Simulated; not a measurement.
# ScIn2: from a guess to a relaxed structure, part 2 of 2

Where does this trial cell of ScIn2 go when cell and atoms are let free?

DFT PBE, scalar-relativistic, plane waves, PAW. The steps go on from the part before.

### 4 Spin check on a coarse mesh

input.yaml reads:

```yaml
crystal:
  lattice:
    - [2.7332767436, 1.5780580637, 2.9843036407]
    - [-2.7332767436, 1.5780580637, 2.9843036407]
    - [0.0, -3.1561161274, 2.9843036407]
  atoms:
    - { symbol: Sc, position: [0.5, 0.5, 0.5], spin: 1.0 }
    - { symbol: In, position: [0.1645890931, 0.1645890931, 0.1645890931] }
    - { symbol: In, position: [0.8354109069, 0.8354109069, 0.8354109069] }
basis:
  ecutwfc: 420
kpoints:
  mp_grid: { grid: [6, 6, 6] }
hamiltonian:
  xc: pbe
scf:
  occupations: { method: gaussian, width: 0.1 }
  lower_state_search: "off"
output:
  forces: true
  stress: true
  eigenvalues: true
  populations: true
magnetization:
  spin_polarized: true
```

Command:

```sh
dft run input.yaml --threads 1 --pin off --max-ram 2560MiB --backend cpu --events-out ev --progress --plain --runs-dir out
```

Log (excerpt; [...] marks lines left out):

```text
[...]
SCF converged after 16 iterations
Magnetization: -0.0000 μB (18.5000 up, 18.5000 down)
Absolute magnetization: 0.0000 μB (∫|ρ↑−ρ↓|, with the PAW one-centre terms)
Spin contamination: 0.0000 ħ² per cell (⟨S²⟩ above its minimum at these occupations)
Per-site moments (μB) at R_I (Å): [(-2.634616589230807e-6, 1.2386978883577964), (-2.978309816854967e-7, 1.215679978650657), (-2.978309816872444e-7, 1.215679978650657)]
Free energy (F): -13331.595084 eV
[...]
E sigma→0 (E₀):  -13331.588555 eV
Entropy (-TS):   -0.013057 eV (-4.352 meV/atom)
Fermi energy:    10.035455 eV
[...]
--- Forces (eV/Å), atoms counted from 1 ---
  atom   1  Sc     0.00000000     0.00000000     0.00000000
  atom   2  In     0.00000000    -0.00000000     0.00746559
  atom   3  In     0.00000000     0.00000000    -0.00746559
[...]
--- Stress (GPa, compression-positive) ---
       -0.122639       0.000000       0.000000
        0.000000      -0.122639      -0.000000
        0.000000      -0.000000       0.128039
  P = ⅓ Tr σ = -0.0391 GPa (-0.391 kbar)
--- Band table (eV; the first three rows and the last of 64) ---
  k-point 0 ↑: bands = ["-40.2712", "-18.9280", "-18.9280", "-18.8348", "-4.7927", "-4.5826", "-4.5826", "-4.5381", "-4.5381", "-4.3956", "-4.3956", "-4.3108", "-4.3108", "-4.1951", "1.2880", "8.7042", "8.7042", "9.0517", "10.0846", "11.0326", "11.0326", "12.1816", "12.1816"]
[...]
--- Löwdin populations: 3 sites ---
  site symbol       q [e]    m [muB]
     0     Sc     10.2468    -0.0000
     1     In     13.3418    -0.0000
     2     In     13.3418    -0.0000
  spilling = 0.001882 (of n_electrons = 37.000000)
```

It took 11 s on 1 thread of Intel Xeon Platinum 8375C at 2.90GHz (Ice Lake), shared host; peak memory 0.47 GiB.

By site:

```csv
atom,Löwdin electrons
Sc1,10.25
In2,13.34
In3,13.34
```

The same cell is solved with trial moments on Sc. The largest site moment that stays is 0.00 μB and the cell's total 0.00 μB. The workflow keeps spin only above 0.25 μB on a site, so the next run goes without spin.

### 5 Full relaxation

The end of the coarse run is made exact in the group found at a tolerance of 0.06 Å and reduced to its primitive cell.

input.yaml reads:

```yaml
crystal:
  lattice:
    - [2.7332767436, 1.5780580637, 2.9843036407]
    - [-2.7332767436, 1.5780580637, 2.9843036407]
    - [0.0, -3.1561161274, 2.9843036407]
  atoms:
    - { symbol: Sc, position: [0.5, 0.5, 0.5] }
    - { symbol: In, position: [0.1645890931, 0.1645890931, 0.1645890931] }
    - { symbol: In, position: [0.8354109069, 0.8354109069, 0.8354109069] }
basis:
  ecutwfc: 420
kpoints:
  mp_grid: { grid: [12, 12, 12] }
hamiltonian:
  xc: pbe
scf:
  occupations: { method: gaussian, width: 0.1 }
output:
  forces: true
  stress: true
  eigenvalues: true
  write_density: true
  write_potential: true
  elf: true
  volumetric_format: npy
relax:
  adjacent_minimum: "off"
  f_tol: 0.01
  max_steps: 80
  cell: { stress_tol: 0.05 }
```

Command:

```sh
dft run input.yaml --threads 1 --pin off --max-ram 2560MiB --backend cpu --events-out ev --progress --plain --runs-dir out
```

Log:

```text
Warning: RAYON_NUM_THREADS=1 ignored (pool sized by the plan → 1); use --threads N
Engine: dft, x86_64-unknown-linux-gnu
Pseudopotentials: kind: paw
Pseudopotential: Sc, paw, valence charge 11, recommended cutoff 420 eV (normal), Sc.paw
Pseudopotential: In, paw, valence charge 13, recommended cutoff 420 eV (normal), In.paw
Functional definition: PBE
  parameter kappa = 0.804
  parameter beta = 0.06672455060314922
  exchange = pbe_x(kappa = kappa, mu = beta*pi^2/3)
  correlation = pbe_c(beta = beta)
Crystal: 3 atoms, lattice volume = 77.233 Å³
Basis set: ecut = 420 eV, 1521 PW (Γ), exchange–correlation on 60×60×60 points (8 copies of the dense FFT grid, shifted against one another)
Bands: 23, of which v1, the nominal top of the filled ones, is band 19 counted from 1 (18 counted from 0)
Symmetry: 12 space group operations
Space group: R-3m (ITA 166), of the structure as read, at distance tolerance 4.3e-5 Å
k-points: 189 of 1728
Non-local potential: Sc, projectors of the file, l = 0: 3, l = 1: 2, l = 2: 3, l = 3: 1
Non-local potential: In, projectors of the file, l = 0: 2, l = 1: 2, l = 2: 2, l = 3: 2
PAW form: soft (Blöchl's): semilocal exchange-correlation on the pseudo side does not see the compensation charge
PAW one-centre angular grid: Sc, 590 points (default); XC on 64 Gauss nodes
PAW one-centre angular grid: In, 590 points (default); XC on 64 Gauss nodes
Initial density: superposition of atomic densities (neutral atoms: chi_scale 0, normalization atom), corrected by the library's trained network
Initial wavefunctions: pseudopotential atomic-orbital guess
Functional: x = pbe(κ = 0.804, μ = 0.2195149727645171), c = pbe(β = 0.06672455060314922)
SCF iter   1: F=—  HF=-13331.617529 eV  |F-HF|=—  |Δ(HF+E_count)|=         —  Δρ=5.04e-3  dr2=3.30e-2  ethr=1.77e-3  ⟨swp⟩=5.9  Hψ=20440  notcnv=0
preconditioner: auto → Kerker (q_TF=auto, 2.413 Å⁻¹)  [metal: Δε(μ)=0.004 eV  Ē_g=12.240 eV  σ=0.100 eV  W_gap=0.02  n_scr=20 (ndim 8)  ℏωp=22.8 eV  f_vac=0.000  D(μ)=2.43/eV (n_scr^D=20)]
SCF iter   2: F=—  HF=-13331.610715 eV  |F-HF|=—  |Δ(HF+E_count)|=   6.81e-3  Δρ=1.91e-3  dr2=3.09e-3  ethr=8.91e-5  ⟨swp⟩=2.0  Hψ=6586  notcnv=0  defer=7
SCF iter   3: F=—  HF=-13331.610023 eV  |F-HF|=—  |Δ(HF+E_count)|=   6.92e-4  Δρ=7.48e-4  dr2=6.45e-4  ethr=8.34e-6  ⟨swp⟩=1.7  Hψ=4904  notcnv=0  defer=7
SCF iter   4: F=—  HF=-13331.609924 eV  |F-HF|=—  |Δ(HF+E_count)|=   9.89e-5  Δρ=2.07e-4  dr2=4.30e-5  ethr=1.74e-6  ⟨swp⟩=2.1  Hψ=5358  notcnv=0  defer=7
SCF iter   5: F=—  HF=-13331.609877 eV  |F-HF|=—  |Δ(HF+E_count)|=   4.63e-5  Δρ=5.74e-5  dr2=3.25e-6  ethr=1.16e-7  ⟨swp⟩=2.2  Hψ=5879  notcnv=0  defer=7
SCF iter   6: F=—  HF=-13331.609878 eV  |F-HF|=—  |Δ(HF+E_count)|=   2.19e-7  Δρ=1.20e-5  dr2=1.37e-7  ethr=8.79e-9  ⟨swp⟩=2.7  Hψ=7275  notcnv=0  defer=7
SCF iter   7: F=-13331.609878 eV  HF=-13331.609878 eV  |F-HF|=7.47e-9  |Δ(HF+E_count)|=   4.70e-9  Δρ=3.69e-6  dr2=1.22e-8  ethr=2.70e-10  ⟨swp⟩=7.9  Hψ=24708  notcnv=0
SCF 1 converged in 7 iterations: F = -13331.609878 eV  dr2 = 1.22e-8
relax step   1: F+E_penalty+E_count = -13331.60987765 eV  Δ(F+E_penalty+E_count) = +0.000e0 eV  max|allowed force component| = 2.896e-2 eV/Å  Δτ_max = 0.0000 Å  P = -0.056 GPa  Ω = 77.233 Å³  (7 SCF iters, dr2 threshold 1.00e-7 eV, accepted)
Crystal: 3 atoms, lattice volume = 77.144 Å³
Basis set: ecut = 420 eV, 1523 PW (Γ), exchange–correlation on 60×60×60 points (8 copies of the dense FFT grid, shifted against one another)
Initial density: handed on by an earlier stage of this run
Initial wavefunctions: those handed on with the density
iter 1 solved again at ethr=2.48e-6 eV; its pass at ethr=3.10e-3 eV (dr2=9.19e-4 eV) is discarded
SCF iter   1: F=—  HF=-13331.611750 eV  |F-HF|=—  |Δ(HF+E_count)|=         —  Δρ=8.43e-4  dr2=8.16e-4  ethr=2.48e-6  ⟨swp⟩=2.0  Hψ=26197  notcnv=0
preconditioner: auto → Kerker (q_TF=auto, 2.414 Å⁻¹)  [metal: Δε(μ)=0.003 eV  Ē_g=12.168 eV  σ=0.100 eV  W_gap=0.02  n_scr=20 (ndim 8)  ℏωp=22.8 eV  f_vac=0.000  D(μ)=2.58/eV (n_scr^D=20)]
SCF iter   2: F=—  HF=-13331.611608 eV  |F-HF|=—  |Δ(HF+E_count)|=   1.41e-4  Δρ=5.02e-4  dr2=3.16e-4  ethr=2.21e-6  ⟨swp⟩=1.1  Hψ=4366  notcnv=0
SCF iter   3: F=—  HF=-13331.611528 eV  |F-HF|=—  |Δ(HF+E_count)|=   7.98e-5  Δρ=1.39e-4  dr2=2.56e-5  ethr=8.55e-7  ⟨swp⟩=2.3  Hψ=6140  notcnv=0
SCF iter   4: F=—  HF=-13331.611486 eV  |F-HF|=—  |Δ(HF+E_count)|=   4.22e-5  Δρ=4.68e-5  dr2=1.83e-6  ethr=6.93e-8  ⟨swp⟩=2.0  Hψ=6207  notcnv=0
SCF iter   5: F=-13331.611486 eV  HF=-13331.611486 eV  |F-HF|=2.26e-8  |Δ(HF+E_count)|=   3.89e-9  Δρ=1.36e-5  dr2=1.41e-7  ethr=8.11e-10  ⟨swp⟩=9.4  Hψ=32616  notcnv=0
SCF 2 converged in 5 iterations: F = -13331.611486 eV  dr2 = 1.41e-7
  Residual-converged pass: ⟨swp⟩=1.1  Hψ=5114  notcnv=0  max |occ|·‖R‖ = 7.1e-9 eV (tolerance 1.0e-8 eV)  dr2=1.41e-7  dr2_onsite=4.27e-9  max |Δocc| = 2.5e-9
relax step   2: F+E_penalty+E_count = -13331.61148623 eV  Δ(F+E_penalty+E_count) = -1.609e-3 eV  max|allowed force component| = 5.748e-3 eV/Å  Δτ_max = 0.0066 Å  P = -0.008 GPa  Ω = 77.144 Å³  energy of the carried Pulay correction = +1.964e-5 eV  (5 SCF iters, dr2 threshold 3.00e-7 eV, accepted)
Crystal: 3 atoms, lattice volume = 77.128 Å³
iter 1 solved again at ethr=6.12e-8 eV; its pass at ethr=3.10e-3 eV (dr2=2.27e-5 eV) is discarded
SCF iter   1: F=—  HF=-13331.611579 eV  |F-HF|=—  |Δ(HF+E_count)|=         —  Δρ=1.65e-4  dr2=3.41e-5  ethr=6.12e-8  ⟨swp⟩=2.1  Hψ=24155  notcnv=0
preconditioner: auto → Kerker (q_TF=auto, 2.414 Å⁻¹)  [metal: Δε(μ)=0.003 eV  Ē_g=12.164 eV  σ=0.100 eV  W_gap=0.02  n_scr=20 (ndim 8)  ℏωp=22.8 eV  f_vac=0.000  D(μ)=2.55/eV (n_scr^D=20)]
SCF iter   2: F=—  HF=-13331.611536 eV  |F-HF|=—  |Δ(HF+E_count)|=   4.28e-5  Δρ=9.57e-5  dr2=1.12e-5  ethr=6.12e-8  ⟨swp⟩=2.0  Hψ=4743  notcnv=0
SCF iter   3: F=—  HF=-13331.611530 eV  |F-HF|=—  |Δ(HF+E_count)|=   5.61e-6  Δρ=4.27e-5  dr2=2.36e-6  ethr=3.04e-8  ⟨swp⟩=2.4  Hψ=6290  notcnv=0
SCF iter   4: F=—  HF=-13331.611530 eV  |F-HF|=—  |Δ(HF+E_count)|=   5.43e-7  Δρ=8.55e-6  dr2=6.24e-8  ethr=6.37e-9  ⟨swp⟩=2.0  Hψ=6744  notcnv=0
SCF iter   5: F=-13331.611530 eV  HF=-13331.611530 eV  |F-HF|=2.78e-10  |Δ(HF+E_count)|=  1.66e-10  Δρ=2.37e-6  dr2=3.67e-9  ethr=5.95e-11  ⟨swp⟩=7.6  Hψ=24629  notcnv=0
SCF 3 converged in 5 iterations: F = -13331.611530 eV  dr2 = 3.67e-9
relax step   3: F+E_penalty+E_count = -13331.61152959 eV  Δ(F+E_penalty+E_count) = -4.336e-5 eV  max|allowed force component| = 4.819e-3 eV/Å  Δτ_max = 0.0016 Å  P = +0.001 GPa  Ω = 77.128 Å³  energy of the carried Pulay correction = +2.312e-5 eV  (5 SCF iters, dr2 threshold 2.20e-8 eV, accepted)
Initial wavefunctions: pseudopotential atomic-orbital guess (no wavefunctions were taken with the density)
iter 1 solved again at ethr=4.22e-9 eV; its pass at ethr=3.10e-3 eV (dr2=1.56e-6 eV) is discarded
SCF iter   1: F=—  HF=-13331.611539 eV  |F-HF|=—  |Δ(HF+E_count)|=         —  Δρ=1.13e-5  dr2=1.63e-8  ethr=4.22e-9  ⟨swp⟩=3.6  Hψ=33700  notcnv=0
preconditioner: auto → Kerker (q_TF=auto, 2.414 Å⁻¹)  [metal: Δε(μ)=0.002 eV  Ē_g=12.165 eV  σ=0.100 eV  W_gap=0.01  n_scr=20 (ndim 8)  ℏωp=22.8 eV  f_vac=0.000  D(μ)=2.55/eV (n_scr^D=20)]
SCF iter   2: F=—  HF=-13331.611500 eV  |F-HF|=—  |Δ(HF+E_count)|=   3.95e-5  Δρ=5.97e-6  dr2=4.98e-9  ethr=4.42e-11  ⟨swp⟩=2.0  Hψ=7853  notcnv=0
SCF iter   3: F=—  HF=-13331.611500 eV  |F-HF|=—  |Δ(HF+E_count)|=   3.93e-8  Δρ=6.43e-7  dr2=3.20e-10  ethr=1.35e-11  ⟨swp⟩=2.0  Hψ=7098  notcnv=0
SCF iter   4: F=—  HF=-13331.611500 eV  |F-HF|=—  |Δ(HF+E_count)|=  4.91e-11  Δρ=2.73e-7  dr2=8.46e-11  ethr=1.00e-12  ⟨swp⟩=2.0  Hψ=7545  notcnv=0
SCF iter   5: F=-13331.611500 eV  HF=-13331.611500 eV  |F-HF|=0.00e0  |Δ(HF+E_count)|=  1.27e-11  Δρ=1.02e-7  dr2=9.95e-12  ethr=1.00e-12  ⟨swp⟩=5.7  Hψ=17673  notcnv=0
SCF 4 converged in 5 iterations: F = -13331.611500 eV  dr2 = 9.95e-12
relax step   4: F+E_penalty+E_count = -13331.61149973 eV  Δ(F+E_penalty+E_count) = +2.986e-5 eV  max|allowed force component| = 4.836e-3 eV/Å  Δτ_max = 0.0000 Å  P = +0.000 GPa  Ω = 77.128 Å³  stress off target by 1.58e-2 GPa  SCF on the basis re-selected at this cell (its energy is not comparable with the rows above)  (5 SCF iters)
basis re-selected at this cell: Δ(F+E_penalty+E_count) = +2.986e-5 eV, ΔP = -0.000 GPa vs the last step (what re-selecting the basis moved, of the pressure what is left beyond the Pulay correction that the steps carried, after the strain that the cell walked since its last selection, with what the two solves' SCF thresholds leave and, on support functions, any second-order correction that the steps lacked; it is no measure of the basis error at this ecutwfc). This SCF's stress stands 1.58e-2 GPa from its target on what of the cell is left free (relax.cell.stress_tol is 5.00e-2 GPa) and its largest allowed force component is 4.84e-3 eV/Å (relax.f_tol is 1.00e-2 eV/Å): within both
SCF converged after 5 iterations
Free energy (F): -13331.611500 eV
Harris-Foulkes:  -13331.611500 eV  (|F-HF|=0.00e0)
Internal energy: -13331.598765 eV  (E = F + TS)
E sigma→0 (E₀):  -13331.605133 eV
Entropy (-TS):   -0.012734 eV (-4.245 meV/atom)
Fermi energy:    10.053695 eV
--- Per-component energies (eV) ---
  E_band       = -222.047039
  E_kinetic    = 744.951855
  E_local      = -3066.656542  (includes V_loc(G=0)·N_el)
  E_nonlocal   = 815.125178
  E_hartree    = 1165.217051
  E_xc         = -536.148891
  E_vxc        = -329.144784  (∫ρ·V_xc dr)
  E_paw        = -9261.286384  (= ΣΔE_a)
  E_vpaw       = -716.756831  (= ΣTr[D̂ρ^β])
  E_aug_tail   = 0.000061  (compensation charges beyond the density's cutoff)
  E_ewald      = -3192.801094
  E_smearing   = -0.012734  (= −TS)
  E_closure    = 0.000000  (closes the sum)
  Σ components = -13331.611500   (vs F -13331.611500, Δ=0.00e0)
--- Forces (eV/Å), atoms counted from 1 ---
  atom   1  Sc    -0.00000000     0.00000000     0.00000000
  atom   2  In    -0.00000000    -0.00000000    -0.00483591
  atom   3  In     0.00000000     0.00000000     0.00483591
  max |Σ_I F_I| component: 1.73e-18 eV/Å
--- Stress (GPa, compression-positive) ---
        0.008589       0.000000       0.000000
        0.000000       0.008589       0.000000
        0.000000       0.000000      -0.015817
  P = ⅓ Tr σ = 0.0005 GPa (0.005 kbar)
--- Band table (eV; the first three rows and the last of 189) ---
  k-point 0: bands = ["-40.2885", "-18.9452", "-18.9452", "-18.8473", "-4.7638", "-4.5571", "-4.5571", "-4.5201", "-4.5201", "-4.3755", "-4.3755", "-4.2852", "-4.2852", "-4.1690", "1.2970", "8.7044", "8.7044", "9.1136", "10.1299", "11.0099", "11.0099", "12.2039", "12.2039"]
  k-point 1: bands = ["-40.2885", "-18.9455", "-18.9451", "-18.8476", "-4.7609", "-4.5601", "-4.5514", "-4.5299", "-4.5241", "-4.3722", "-4.3658", "-4.2875", "-4.2829", "-4.1721", "1.3601", "8.1041", "8.7493", "9.5613", "10.2067", "10.9623", "11.0187", "11.6226", "12.1692"]
  k-point 2: bands = ["-40.2884", "-18.9466", "-18.9449", "-18.8483", "-4.7527", "-4.5686", "-4.5519", "-4.5403", "-4.5307", "-4.3628", "-4.3441", "-4.2945", "-4.2768", "-4.1808", "1.5485", "7.2482", "8.8833", "9.9206", "10.3334", "10.8471", "11.1132", "11.1832", "12.0117"]
  k-point 188: bands = ["-40.2874", "-18.9510", "-18.9510", "-18.8601", "-4.5730", "-4.4980", "-4.4980", "-4.4401", "-4.4198", "-4.4198", "-4.3947", "-4.3947", "-4.3600", "-4.3600", "4.3353", "6.6425", "7.6318", "7.8739", "7.8739", "10.9632", "10.9632", "11.3489", "11.6564"]
--- Relaxed structure (3 steps of the walk, 3 accepted, 1 SCFs on fresh bases) ---
  F+E_penalty+E_count = -13331.61149973 eV   max|allowed force component| = 4.836e-3 eV/Å   (the final SCF, on the basis selected at the relaxed cell)
  cell:  # Å, volume = 77.1283 Å³
    - [2.7227805805898995, 1.5719981011478639, 3.0032945161496265]
    - [-2.7227805805898995, 1.5719981011478639, 3.0032945161496265]
    - [4.5123015648517034e-34, -3.143996202295728, 3.0032945161496265]
  atoms:
    - { symbol: Sc, position: [0.5, 0.5, 0.49999999999999994] }
    - { symbol: In, position: [0.1640308667962712, 0.1640308667962712, 0.16403086679627119] }
    - { symbol: In, position: [0.8359691332037288, 0.8359691332037288, 0.8359691332037287] }
```

It took 71 s on 1 thread of Intel Xeon Platinum 8375C at 2.90GHz (Ice Lake), shared host; peak memory 0.63 GiB.

The steps of the relaxation:

| step | E - E(step 1) (eV/cell) | largest force component (eV/Å) | pressure (GPa) | volume (Å³) |
| --- | --- | --- | --- | --- |
| 1 | 0.0000 | 0.0290 | -0.06 | 77.23 |
| 2 | -0.0016 | 0.0057 | -0.01 | 77.14 |
| 3 | -0.0017 | 0.0048 | 0.00 | 77.13 |
| 4 | -0.0016 | 0.0048 | 0.00 | 77.13 |

Step 1 is the start. Step 4 repeats the geometry before it on a plane-wave basis chosen anew for that cell, so its energy need not be comparable with the rows above.

Lengths and angles in the start's conventional setting:

|  | before | after | change |
| --- | --- | --- | --- |
| a (Å) | 5.467 | 5.446 | -0.4 % |
| b (Å) | 5.467 | 5.446 | -0.4 % |
| c (Å) | 8.953 | 9.010 | +0.6 % |
| volume (Å³/atom) | 25.74 | 25.71 | -0.1 % |
| shortest distance (Å) | 2.947 | 2.956 | +0.3 % |
| space group (0.01 Å) | R-3m | R-3m | same |

Forces and stress were held to the start's 12 operations: a distortion of lower symmetry was not tested.

Axes a, b and c in the maps are those of this run's conventional cell (a, b, c = 5.446, 5.446, 9.010 Å).

Density in a lattice plane of the grid's cell (edges 5.45 and 9.01 Å, at 0.000 of the third edge), which holds Sc and In.

Values in e/Å³, 12 rows by 8 columns:
```
 1.92  0.53  0.12  0.09  0.11  0.09  0.12  0.53
11.88  2.40  0.19  0.13  0.15  0.13  0.19  2.40
 1.62  0.49  0.12  0.09  0.10  0.09  0.12  0.49
 0.19  0.12  0.07  0.07  0.07  0.07  0.07  0.12
 1.69  0.33  0.08  0.10  0.12  0.10  0.08  0.33
 7.43  2.36  0.13  0.14  0.18  0.14  0.13  2.36
 1.69  0.33  0.08  0.10  0.12  0.10  0.08  0.33
 0.19  0.12  0.07  0.07  0.07  0.07  0.07  0.12
 1.62  0.49  0.12  0.09  0.10  0.09  0.12  0.49
11.88  2.40  0.19  0.13  0.15  0.13  0.19  2.40
 1.92  0.53  0.12  0.09  0.11  0.09  0.12  0.53
 0.23  0.15  0.07  0.07  0.07  0.07  0.07  0.15
```
Columns run along the first of these edges and rows up along the second, over one cell in 8 and 12 even steps from the bottom left corner. Atoms in the plane (fractional): Sc at (0.00, 0.50), In at (0.00, 0.16), In at (0.00, 0.84).

ELF in the same plane.

Ten even steps from '0' (0.00) to '9' (0.73):
```
33333344433333
12334445444332
00335554555330
00335544455330
33344433344433
55543222223455
33332222222333
63013333333103
89513544453159
07813544453187
89513544453159
63013333333103
33332222222333
55543222223455
33344433344433
00335544455330
00335554555330
12334445444332
33333344433333
55432234322345
```
Columns run along the first of these edges and rows up along the second, over one cell in 14 and 20 even steps from the bottom left corner. Atoms in the plane (fractional): Sc at (0.00, 0.50), In at (0.00, 0.16), In at (0.00, 0.84).

Both are smooth fields of the valence electrons: close to the nuclei they are not physical.

Outside the cores ELF peaks at 0.46 on the In–Sc line, 1.5 Å from In.

### 6 Outcome

The summary covers parts 1 to 2. Changes of volume or cell count from the first structure of part 1.

| quantity | value |
| --- | --- |
| symmetry at the end (tolerance 0.05 Å) | space group R-3m (No. 166) |
| conventional cell | a = 5.446 Å, b = 5.446 Å, c = 9.010 Å, α = 90.00°, β = 90.00°, γ = 120.00° |
| volume | 25.71 Å³/atom |
| energy over the elements | -0.03 eV/atom |
| gap on the mesh | none (metal) |

The space group R-3m (No. 166) is kept, and the volume per atom grows by 2.6 % from the first guess. The formation energy of this structure is too near zero to say whether it is bound against the elements. No finished test with a distortion of lower symmetry is shown, so the end may be a saddle point. Other magnetic orders were not searched.
